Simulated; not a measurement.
**BHLYP/6-31G(d) (spherical functions) run of C4H10S (2-methyl-2-propanethiol)**

What is the electronic atomisation energy of C4H10S (2-methyl-2-propanethiol) at BHLYP/6-31G* (spherical functions)? 

The calculation is run with an electronic-structure code.

54 further runs of the same task are left out: 54 set aside as unsound or not needed. Runs told in other sessions of the task aren't counted.

## 1. Starting point

C4H10S: 15 atoms, total charge 0, spin state singlet. SMILES: `CC(C)(C)S`. Geometry: relaxed at PBE0-D4/def2-TZVP. This is one conformer, not always the lowest.

Bond lengths: C1–C2 1.521 Å, C2–C3 1.524 Å, C2–C4 1.521 Å, C2–S5 1.836 Å, C1–H6 1.091 Å, C1–H7 1.093 Å, C1–H8 1.095 Å, C3–H9 1.092 Å, C3–H10 1.092 Å, C3–H11 1.093 Å, C4–H12 1.095 Å, C4–H13 1.091 Å, C4–H14 1.093 Å, S5–H15 1.343 Å. Some angles: C1–C2–C3 110.4°, C1–C2–C4 110.7°, C1–C2–S5 110.1°, C3–C2–C4 110.4°, C3–C2–S5 105.1°, C4–C2–S5 110.1°, C2–C1–H6 111.0°, C2–C1–H7 111.2°, C2–C1–H8 110.0°, C2–C3–H9 111.2°.

## 2. The energy at BHLYP/6-31G(d) (spherical functions)

File input.yaml:

```yaml
crystal:
  periodic: [false, false, false]
  atoms:
    - {symbol: C, position_ang: [-1.294560, 0.271770, 0.558460]}
    - {symbol: C, position_ang: [0.117550, 0.180400, -0.000410]}
    - {symbol: C, position_ang: [1.065180, -0.394480, 1.045110]}
    - {symbol: C, position_ang: [0.142770, -0.669650, -1.261950]}
    - {symbol: S, position_ang: [0.763880, 1.861190, -0.359340]}
    - {symbol: H, position_ang: [-1.320920, 0.889740, 1.457310]}
    - {symbol: H, position_ang: [-1.980960, 0.705210, -0.172720]}
    - {symbol: H, position_ang: [-1.662210, -0.728010, 0.812930]}
    - {symbol: H, position_ang: [1.069950, 0.214040, 1.952100]}
    - {symbol: H, position_ang: [2.086870, -0.453240, 0.663460]}
    - {symbol: H, position_ang: [0.743520, -1.404280, 1.314200]}
    - {symbol: H, position_ang: [-0.201170, -1.684750, -1.036700]}
    - {symbol: H, position_ang: [1.151250, -0.729060, -1.674200]}
    - {symbol: H, position_ang: [-0.514930, -0.255640, -2.029860]}
    - {symbol: H, position_ang: [-0.166220, 2.196760, -1.268390]}
basis:
  gaussian: {orbitals: 6-31G_st_-spherical.json}
total_charge: 0
hamiltonian: {xc: {name: BHLYP}}
accuracy: high
output: {orbitals: {seedname: orbitals}}
```

The basis set 6-31G* is read from a file made from the Basis Set Exchange's data (not shown).

The run is started by

```console
$ dft run input.yaml --threads 1 --pin off --max-ram 3480MiB --events-out events.jsonl --progress --plain --runs-dir runs
```

The log of the run:

```text
Warning: RAYON_NUM_THREADS=1 ignored (pool sized by the plan → 1); use --threads N
Functional definition: BHLYP
  name "BHLYP"
  parameter a = 0.5
  exchange = (1 - a)*b88_x + a*exact_x
  correlation = lyp_c
2404 factors; integrals over basis functions are off by at most 3.7e-9 eV
mean field evaluation 1: about -15139.1198 eV, gradient 4.1e1 eV
mean field evaluation 2: about -15140.6479 eV, gradient 3.3e1 eV
mean field evaluation 4: about -15143.3809 eV, gradient 1.7e0 eV
mean field evaluation 8: about -15143.3775 eV, gradient 4.9e-2 eV
mean field evaluation 16: about -15143.3775 eV, gradient 5.5e-6 eV
mean field -15143.37748797 eV, -556.5088581331 hartree, gradient 5.8e-8 eV, S^2 0.000000; 0 other end points of the search recorded, 0 dependent functions left out
reference -15143.37751438 eV, -556.5088591036 hartree; 25, 25 occupied and 69, 69 virtual orbitals, 2404 factors
Total energy: -15143.37751438 eV, -556.5088591036 hartree
```

Run time: 11 s. Hardware: 1 thread of Arm Neoverse V1, shared host; peak memory 0.38 GiB.

## 3. The C atom at the same level

File job.yaml:

```yaml
crystal:
  periodic: [false, false, false]
  atoms:
    - {symbol: C, position_ang: [0.000000, 0.000000, 0.000000]}
basis:
  gaussian:
    orbitals: 6-31G_st_-spherical.json
magnetization:
  spin_polarized: true
  initial_magnetization: 2
hamiltonian:
  xc: {name: BHLYP}
accuracy: high
```

The basis set 6-31G* is read from a file made from the Basis Set Exchange's data (not shown).

Run the same way, it converges to -37.83454 Eh (log not shown).

## 4. The H atom, same level

File job.yaml:

```yaml
basis:
  gaussian:
    orbitals: "6-31G*"
crystal:
  periodic: [false, false, false]
  atoms:
    - {symbol: H, position_ang: [0.000000, 0.000000, 0.000000]}
magnetization:
  spin_polarized: true
  initial_magnetization: 1
hamiltonian:
  xc: {name: BHLYP}
accuracy: high
```

Run the same way, it converges to -0.49683 Eh (log not shown).

## 5. The S atom, same level

File molecule.yaml:

```yaml
basis:
  gaussian: {orbitals: 6-31G_st_-spherical.json}
crystal:
  periodic: [false, false, false]
  atoms:
    - symbol: S
      position_ang: [0.000000, 0.000000, 0.000000]
magnetization: {spin_polarized: true, initial_magnetization: 2}
hamiltonian: {xc: {name: BHLYP}}
accuracy: high
```

The basis set 6-31G* is read from a file made from the Basis Set Exchange's data (not shown).

Run the same way, it converges to -398.09303 Eh (log not shown).

## 6. Outcome

Level: BHLYP/6-31G* (spherical functions).

| quantity | value |
| --- | --- |
| molecule: total energy | -556.50886 Eh |
| molecule: HOMO energy | -7.70 eV |
| molecule: LUMO energy | 2.06 eV |
| molecule: HOMO–LUMO gap | 9.76 eV |
| C atom: total energy | -37.83454 Eh |
| C atom: ⟨S²⟩ | 2.003 |
| H atom: total energy | -0.49683 Eh |
| H atom: ⟨S²⟩ | 0.750 |
| S atom: total energy | -398.09303 Eh |
| S atom: ⟨S²⟩ | 2.003 |
| electronic atomisation energy | 57.398 eV |

What this shows: Taking the molecule apart into free atoms costs 57.40 eV (1324 kcal/mol), before zero-point energy and without spin-orbit coupling.
